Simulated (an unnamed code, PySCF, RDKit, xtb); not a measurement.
# Isomers of C5H8OSi, a sample narrowed down, part 2 of 2

Which of a sample of isomers of C5H8OSi is the most stable in the gas at 298.15 K, and what are its properties? The sample is small against all isomers, and the most stable one of this formula need not be in it.

xtb, the unnamed code and PySCF; isolated molecules.

## 12. The ranking

Energies in kcal/mol from c015a; G adds the thermal terms to the CCSD(T)/def2-SVP + MP2/def2-TZVPP - MP2/def2-SVP energy. The columns left of the relaxed level are at the tight-binding geometries.

```csv
label,SMILES,spin,GFN2-xTB,HF/STO-3G,r2SCAN-D4/def2-SVP,B3LYP-D3(BJ)/def2-SVP,HF/def2-SVP,MP2/def2-SVP,CCSD(T)/def2-SVP + MP2/def2-TZVPP - MP2/def2-SVP,G,share at equilibrium,T1
c015a,C=C1C=C(C)[SiH2]O1,singlet,0.0,0.0,0.0,0.0,0.0,0.0,0.0,0.0,100.0 %,0.012
c202a,C#C[Si@@H]1CCCO1,singlet,27.0,-3.2,19.1,18.9,14.0,12.2,11.5,12.9,< 0.1 %,0.012
c732a,C[SiH2]c1ccco1,singlet,19.6,-13.6,8.4,11.5,16.5,9.4,15.3,14.4,< 0.1 %,0.013
```

Lowest found: c015a, `C=C1C=C(C)[SiH2]O1`, a singlet. Bond lengths: C1–C2 1.343 Å, C2–C3 1.472 Å, C3–C4 1.354 Å, C4–C5 1.498 Å, C2–O6 1.372 Å, C4–Si7 1.874 Å, O6–Si7 1.700 Å, C1–H8 1.091 Å, C1–H9 1.090 Å, C3–H10 1.095 Å, C5–H11 1.104 Å, C5–H12 1.104 Å, C5–H13 1.101 Å, Si7–H14 1.490 Å, Si7–H15 1.490 Å. Some angles: C1–C2–C3 125.7°, C1–C2–O6 121.9°, C3–C2–O6 112.4°, C2–C3–C4 117.2°, C3–C4–C5 125.6°, C3–C4–Si7 104.6°, C5–C4–Si7 129.7°, C2–O6–Si7 111.8°, C4–Si7–O6 93.9°, C2–C1–H8 120.8°.

```xyz
15

C    -0.7852    0.5714   -3.0170
C     0.0523    0.7505   -1.9820
C     0.3877   -0.2584   -0.9643
C     1.2561    0.1076    0.0081
C     1.7258   -0.7643    1.1316
O     0.6996    1.9420   -1.7703
Si    1.6938    1.8857   -0.3920
H    -0.9761    1.3777   -3.7262
H    -1.2827   -0.3888   -3.1545
H    -0.0703   -1.2512   -1.0306
H     1.4738   -0.3236    2.1119
H     2.8237   -0.8785    1.1169
H     1.2793   -1.7701    1.0868
H     3.1176    2.1417   -0.7494
H     1.2726    2.9027    0.6125
```

## 13. Density, orbitals and dipole (PBE0/def2-SVPD)

input.yaml reads:

```yaml
crystal:
  periodic: [false, false, false]
  atoms:
    - {symbol: C, position_ang: [-0.785230, 0.571381, -3.016974]}
    - {symbol: C, position_ang: [0.052325, 0.750479, -1.982007]}
    - {symbol: C, position_ang: [0.387660, -0.258392, -0.964294]}
    - {symbol: C, position_ang: [1.256066, 0.107582, 0.008121]}
    - {symbol: C, position_ang: [1.725849, -0.764305, 1.131636]}
    - {symbol: O, position_ang: [0.699585, 1.942028, -1.770341]}
    - {symbol: Si, position_ang: [1.693782, 1.885684, -0.392011]}
    - {symbol: H, position_ang: [-0.976130, 1.377686, -3.726242]}
    - {symbol: H, position_ang: [-1.282734, -0.388797, -3.154527]}
    - {symbol: H, position_ang: [-0.070283, -1.251162, -1.030590]}
    - {symbol: H, position_ang: [1.473782, -0.323575, 2.111879]}
    - {symbol: H, position_ang: [2.823749, -0.878517, 1.116944]}
    - {symbol: H, position_ang: [1.279315, -1.770124, 1.086806]}
    - {symbol: H, position_ang: [3.117632, 2.141694, -0.749427]}
    - {symbol: H, position_ang: [1.272573, 2.902665, 0.612476]}
basis:
  gaussian:
    orbitals: def2-SVPD
hamiltonian:
  xc: {name: PBE0}
output: {forces: true, orbitals: {seedname: orbitals}}
```

The run is started by

```sh
dft run input.yaml --threads 4 --pin off --max-ram 7830MiB --events-out events.jsonl --progress --plain --runs-dir runs
```

The program printed (excerpt; [...] marks lines left out):

```text
Warning: RAYON_NUM_THREADS=4 ignored (pool sized by the plan → 4); use --threads N
Functional definition: PBE0
  name "PBE0"
[...]
1787 factors; their error is unknown
[...]
mean field -15220.83370616 eV, -559.3553216498 hartree, gradient 3.7e-5 eV, S^2 0.000000; 0 other end points of the search recorded, 0 dependent functions left out
[...]
reference -15220.83374664 eV, -559.3553231375 hartree; 30, 30 occupied and 181, 181 virtual orbitals, 1787 factors
[...]
Atom 10 at     1.473782    -0.323575     2.111879 Å, force     0.012177    -0.023182    -0.074914 eV/Å
Atom 11 at     2.823749    -0.878517     1.116944 Å, force    -0.077732     0.013797    -0.008992 eV/Å
Atom 12 at     1.279315    -1.770124     1.086806 Å, force     0.024436     0.075609    -0.008920 eV/Å
Atom 13 at     3.117632     2.141694    -0.749427 Å, force     0.030604     0.011240    -0.045410 eV/Å
Atom 14 at     1.272573     2.902665     0.612476 Å, force    -0.038839     0.039574     0.005669 eV/Å
Dipole moment:     0.122709    -0.279297     0.322271 e Å
```

It took 1.8 s on 4 threads of AMD EPYC 9R45 (Zen 5), shared host; peak memory 0.71 GiB.

## 14. Electronic excitations (TD-PBE0/def2-SVPD)

An in-house driver calls PySCF's response routines at TD-PBE0/def2-SVPD; it has no typed input.

The program printed:

```text
coarse grid: 13104 points
cycle   1  E = -559.1891959957  dE =  8.352e-01  |g| = 6.270e-01  |ddm| = 6.761e+00
cycle   2  E = -559.0942298880  dE =  9.497e-02  |g| = 9.458e-01  |ddm| = 2.158e+00
cycle   3  E = -559.2706210002  dE = -1.764e-01  |g| = 1.176e-01  |ddm| = 1.320e+00
cycle   4  E = -559.2733324124  dE = -2.711e-03  |g| = 3.973e-02  |ddm| = 2.287e-01
cycle   5  E = -559.2736971362  dE = -3.647e-04  |g| = 1.425e-02  |ddm| = 8.999e-02
cycle   6  E = -559.2737471613  dE = -5.003e-05  |g| = 4.253e-03  |ddm| = 2.928e-02
cycle   7  E = -559.2737519508  dE = -4.789e-06  |g| = 6.813e-04  |ddm| = 9.703e-03
final grid: 122152 points
cycle   8  E = -559.3553904307  dE = -1.757e-05  |g| = 9.350e-03  |ddm| = 1.303e-01
cycle   9  E = -559.3553661624  dE =  2.427e-05  |g| = 1.444e-02  |ddm| = 3.522e-02
cycle  10  E = -559.3554095761  dE = -4.341e-05  |g| = 1.423e-03  |ddm| = 2.105e-02
cycle  11  E = -559.3554100548  dE = -4.787e-07  |g| = 1.608e-04  |ddm| = 2.262e-03
cycle  12  E = -559.3554100587  dE = -3.896e-09  |g| = 1.124e-04  |ddm| = 6.575e-04
cycle  13  E = -559.3554100618  dE = -3.170e-09  |g| = 2.614e-05  |ddm| = 2.095e-04
cycle  14  E = -559.3554100620  dE = -1.892e-10  |g| = 3.867e-06  |ddm| = 7.188e-05
converged SCF energy = -559.3554100620

Static polarisability (au): isotropic 93.570, principal 63.116 86.373 131.222

Singlet excitations
state   eV       nm        f      main configurations
  1   5.0071    247.6   0.41417   H->L 0.94
  2   5.3354    232.4   0.00006   H->L+1 0.98
  3   6.0259    205.8   0.01131   H->L+2 0.94
  4   6.2945    197.0   0.14756   H-1->L 0.91
  5   6.3663    194.8   0.00320   H-2->L 0.98
  6   6.6587    186.2   0.00073   H->L+3 0.92
  7   6.8629    180.7   0.00245   H->L+4 0.47, H->L+5 0.45
  8   6.9359    178.8   0.00047   H-1->L+1 0.93

Triplet excitations (Tamm-Dancoff, eV): 2.9910 4.5497 5.2239
```

The roots found:

```csv
excited state,energy (eV),strength
1,5.007,0.4142
2,5.335,0.0001
3,6.026,0.0113
4,6.295,0.1476
5,6.366,0.0032
6,6.659,0.0007
7,6.863,0.0024
8,6.936,0.0005
```

## 15. NMR shieldings (GIAO PBE0/pcSseg-1)

An in-house driver calls PySCF's response routines at GIAO PBE0/pcSseg-1; it has no typed input.

The program printed:

```text
coarse grid: 13104 points
cycle   1  E = -559.4425804769  dE =  8.940e-01  |g| = 6.620e-01  |ddm| = 3.613e+00
cycle   2  E = -559.3498868672  dE =  9.269e-02  |g| = 9.761e-01  |ddm| = 1.558e+00
cycle   3  E = -559.5284061129  dE = -1.785e-01  |g| = 1.189e-01  |ddm| = 1.080e+00
cycle   4  E = -559.5310976341  dE = -2.692e-03  |g| = 3.761e-02  |ddm| = 1.318e-01
cycle   5  E = -559.5314154936  dE = -3.179e-04  |g| = 1.324e-02  |ddm| = 4.460e-02
cycle   6  E = -559.5314558693  dE = -4.038e-05  |g| = 4.574e-03  |ddm| = 1.494e-02
cycle   7  E = -559.5314611861  dE = -5.317e-06  |g| = 6.490e-04  |ddm| = 4.822e-03
final grid: 122152 points
cycle   8  E = -559.5836373882  dE = -1.739e-05  |g| = 1.020e-02  |ddm| = 2.503e-02
cycle   9  E = -559.5836109323  dE =  2.646e-05  |g| = 1.565e-02  |ddm| = 2.153e-02
cycle  10  E = -559.5836585025  dE = -4.757e-05  |g| = 1.484e-03  |ddm| = 1.420e-02
cycle  11  E = -559.5836589877  dE = -4.852e-07  |g| = 1.847e-04  |ddm| = 1.461e-03
cycle  12  E = -559.5836589923  dE = -4.641e-09  |g| = 1.246e-04  |ddm| = 2.907e-04
cycle  13  E = -559.5836589962  dE = -3.848e-09  |g| = 2.783e-05  |ddm| = 1.190e-04
cycle  14  E = -559.5836589964  dE = -1.946e-10  |g| = 5.358e-06  |ddm| = 3.451e-05
converged SCF energy = -559.5836589964

GIAO shielding tensors (ppm)
atom      isotropic    diamagn.    paramagn.     s11        s22        s33       span
  0 C       85.712     255.256    -169.544     -4.137    105.355    155.918    160.055
  1 C       13.572     256.673    -243.101    -86.155     42.335     84.537    170.692
  2 C       33.115     256.695    -223.580    -77.038     54.940    121.444    198.482
  3 C       40.590     262.578    -221.988    -64.151     26.231    159.689    223.840
  4 C      165.253     245.654     -80.401    150.229    161.649    183.880     33.651
  5 O      212.775     395.929    -183.154    114.285    249.941    274.098    159.813
  6 Si     349.028     880.100    -531.072    289.199    323.900    433.985    144.786
  7 H       26.361      28.033      -1.672     24.140     24.450     30.492      6.351
  8 H       26.742      31.384      -4.641     24.671     24.969     30.586      5.915
  9 H       24.509      34.790     -10.282     21.901     23.618     28.008      6.107
 10 H       29.181      29.199      -0.017     25.066     27.313     35.164     10.098
 11 H       29.181      27.286       1.896     25.066     27.316     35.163     10.097
 12 H       29.044      30.124      -1.079     24.783     28.021     34.329      9.547
 13 H       25.908      27.710      -1.802     22.765     24.238     30.720      7.955
 14 H       25.907      28.812      -2.904     22.764     24.238     30.720      7.955
```

Isotropic shieldings (absolute, not shifts):

```csv
atoms,shielding (ppm)
C1,85.7
C2,13.6
C3,33.1
C4,40.6
C5,165.3
O6,212.8
Si7,349.0
H8,26.36
H9,26.74
H10,24.51
H11,29.18
H12,29.18
H13,29.04
H14,25.91
H15,25.91
```

## 16. The cation at the same geometry (PBE0/def2-SVPD)

input.yaml, as its differences from that of step 13:

```diff
@@ -19,6 +19,5 @@
 basis:
-  gaussian:
-    orbitals: def2-SVPD
-hamiltonian:
-  xc: {name: PBE0}
-output: {forces: true, orbitals: {seedname: orbitals}}
+  gaussian: {orbitals: def2-SVPD}
+total_charge: 1
+magnetization: {spin_polarized: true, initial_magnetization: 1}
+hamiltonian: {xc: {name: PBE0}}
```

The run is started by

```sh
dft run input.yaml --threads 4 --pin off --max-ram 7830MiB --events-out events.jsonl --progress --plain --runs-dir runs
```

The program printed (excerpt; [...] marks lines left out):

```text
Warning: RAYON_NUM_THREADS=4 ignored (pool sized by the plan → 4); use --threads N
[... 2 set-up lines as earlier in the session ...]
[...]
1787 factors; their error is unknown
[...]
mean field -15212.61859090 eV, -559.0534217322 hartree, gradient 4.1e-5 eV, S^2 0.764475; 0 other end points of the search recorded, 0 dependent functions left out
reference -15212.61862981 eV, -559.0534231621 hartree; 30, 29 occupied and 181, 182 virtual orbitals, 1787 factors
Total energy: -15212.61862981 eV, -559.0534231621 hartree
```

Run time: 2.5 s. Hardware: 4 threads of AMD EPYC 9R45 (Zen 5), shared host; peak memory 0.88 GiB.

Difference from the parent: 8.22 eV.

## 17. The anion at the same geometry (PBE0/def2-SVPD)

input.yaml reads:

```yaml
crystal:
  periodic: [false, false, false]
  atoms:
    - symbol: C
      position_ang: [-0.785230, 0.571381, -3.016974]
    - symbol: C
      position_ang: [0.052325, 0.750479, -1.982007]
    - symbol: C
      position_ang: [0.387660, -0.258392, -0.964294]
    - symbol: C
      position_ang: [1.256066, 0.107582, 0.008121]
    - symbol: C
      position_ang: [1.725849, -0.764305, 1.131636]
    - symbol: O
      position_ang: [0.699585, 1.942028, -1.770341]
    - symbol: Si
      position_ang: [1.693782, 1.885684, -0.392011]
    - symbol: H
      position_ang: [-0.976130, 1.377686, -3.726242]
    - symbol: H
      position_ang: [-1.282734, -0.388797, -3.154527]
    - symbol: H
      position_ang: [-0.070283, -1.251162, -1.030590]
    - symbol: H
      position_ang: [1.473782, -0.323575, 2.111879]
    - symbol: H
      position_ang: [2.823749, -0.878517, 1.116944]
    - symbol: H
      position_ang: [1.279315, -1.770124, 1.086806]
    - symbol: H
      position_ang: [3.117632, 2.141694, -0.749427]
    - symbol: H
      position_ang: [1.272573, 2.902665, 0.612476]
basis:
  gaussian:
    orbitals: def2-SVPD
total_charge: -1
magnetization:
  spin_polarized: true
  initial_magnetization: 1
hamiltonian:
  xc: pbe0
scf:
  lower_state_search: "off"
```

The run is started by

```sh
dft run input.yaml --threads 4 --pin off --max-ram 7830MiB --events-out events.jsonl --progress --plain --runs-dir runs
```

The program printed (excerpt; [...] marks lines left out):

```text
Warning: RAYON_NUM_THREADS=4 ignored (pool sized by the plan → 4); use --threads N
[... 2 set-up lines as earlier in the session ...]
[...]
1787 factors; their error is unknown
[...]
mean field -15220.18434180 eV, -559.3314579498 hartree, gradient 4.4e-6 eV, S^2 0.757638; 0 other end points of the search recorded, 0 dependent functions left out
reference -15220.18438318 eV, -559.3314594703 hartree; 31, 30 occupied and 180, 181 virtual orbitals, 1787 factors
Total energy: -15220.18438318 eV, -559.3314594703 hartree
Checks for a lower state left out: stability, starts, cluster_reference, orbital_swaps, neighbouring_geometries, increment
```

Run time: 1.9 s. Hardware: 4 threads of AMD EPYC 9R45 (Zen 5), shared host; peak memory 0.8 GiB.

Parent less the species with the added electron: -0.65 eV. The extra electron isn't bound at this geometry, so the number measures the basis, not the molecule.

## 18. The triplet at the same geometry (PBE0/def2-SVPD)

input.yaml reads:

```yaml
crystal:
  periodic: [false, false, false]
  atoms:
    - {symbol: C, position_ang: [-0.785230, 0.571381, -3.016974]}
    - {symbol: C, position_ang: [0.052325, 0.750479, -1.982007]}
    - {symbol: C, position_ang: [0.387660, -0.258392, -0.964294]}
    - {symbol: C, position_ang: [1.256066, 0.107582, 0.008121]}
    - {symbol: C, position_ang: [1.725849, -0.764305, 1.131636]}
    - {symbol: O, position_ang: [0.699585, 1.942028, -1.770341]}
    - {symbol: Si, position_ang: [1.693782, 1.885684, -0.392011]}
    - {symbol: H, position_ang: [-0.976130, 1.377686, -3.726242]}
    - {symbol: H, position_ang: [-1.282734, -0.388797, -3.154527]}
    - {symbol: H, position_ang: [-0.070283, -1.251162, -1.030590]}
    - {symbol: H, position_ang: [1.473782, -0.323575, 2.111879]}
    - {symbol: H, position_ang: [2.823749, -0.878517, 1.116944]}
    - {symbol: H, position_ang: [1.279315, -1.770124, 1.086806]}
    - {symbol: H, position_ang: [3.117632, 2.141694, -0.749427]}
    - {symbol: H, position_ang: [1.272573, 2.902665, 0.612476]}
basis:
  gaussian: {orbitals: def2-SVPD}
magnetization: {spin_polarized: true, initial_magnetization: 2}
hamiltonian: {xc: {name: PBE0}}
```

The run is started by

```sh
dft run input.yaml --threads 4 --pin off --max-ram 7830MiB --events-out events.jsonl --progress --plain --runs-dir runs
```

The program printed (excerpt; [...] marks lines left out):

```text
Warning: RAYON_NUM_THREADS=4 ignored (pool sized by the plan → 4); use --threads N
[... 2 set-up lines as earlier in the session ...]
[...]
1787 factors; their error is unknown
[...]
mean field -15217.77735005 eV, -559.2430026344 hartree, gradient 9.3e-6 eV, S^2 2.007934; 2 other end points of the search recorded, 0 dependent functions left out
reference -15217.77739126 eV, -559.2430041487 hartree; 31, 29 occupied and 180, 182 virtual orbitals, 1787 factors
Total energy: -15217.77739126 eV, -559.2430041487 hartree
```

Run time: 3.3 s. Hardware: 4 threads of AMD EPYC 9R45 (Zen 5), shared host; peak memory 0.89 GiB.

It lies 3.06 eV above the singlet.

## 19. Results

What follows sums up all 2 parts.

| quantity | value |
| --- | --- |
| lowest structure found | C=C1C=C(C)[SiH2]O1, singlet |
| next finalist | C#C[Si@@H]1CCCO1, singlet, 12.9 kcal/mol higher in G |
| share at equilibrium, among the finalists | 100.0 % |
| funnel | 29 starts, 29 minima at GFN2-xTB, 7 screening runs, 3 relaxed, 3 ranked |
| dipole moment (PBE0/def2-SVPD) | 2.13 D |
| HOMO energy (PBE0/def2-SVPD) | -6.44 eV |
| LUMO energy (PBE0/def2-SVPD) | -1.04 eV |
| HOMO–LUMO gap (PBE0/def2-SVPD) | 5.40 eV |
| lowest excitation (TD-PBE0/def2-SVPD) | 5.01 eV (f = 0.414) |
| lowest triplet excitation, same level, Tamm-Dancoff | 2.99 eV |
| vertical ionisation energy | 8.22 eV |
| vertical electron affinity | -0.65 eV (unbound: the value depends on the basis) |
| vertical triplet less singlet | +3.06 eV |

The lowest structure found is `C=C1C=C(C)[SiH2]O1`. Among the finalists first place is clear (12.9 kcal/mol); structures outside the list aren't covered. GFN2-xTB, r2SCAN-D4/def2-SVP, B3LYP-D3(BJ)/def2-SVP, HF/def2-SVP and MP2/def2-SVP already put its bonding pattern lowest among the structures in one piece; HF/STO-3G favours the singlet C[SiH2]c1ccco1. The search is not exhaustive (a finite list of starts, one conformer a finalist), so a lower isomer can't be ruled out. Only 14 drawn patterns were tried, so whole families of isomers are missing, and the result ranks this sample alone.
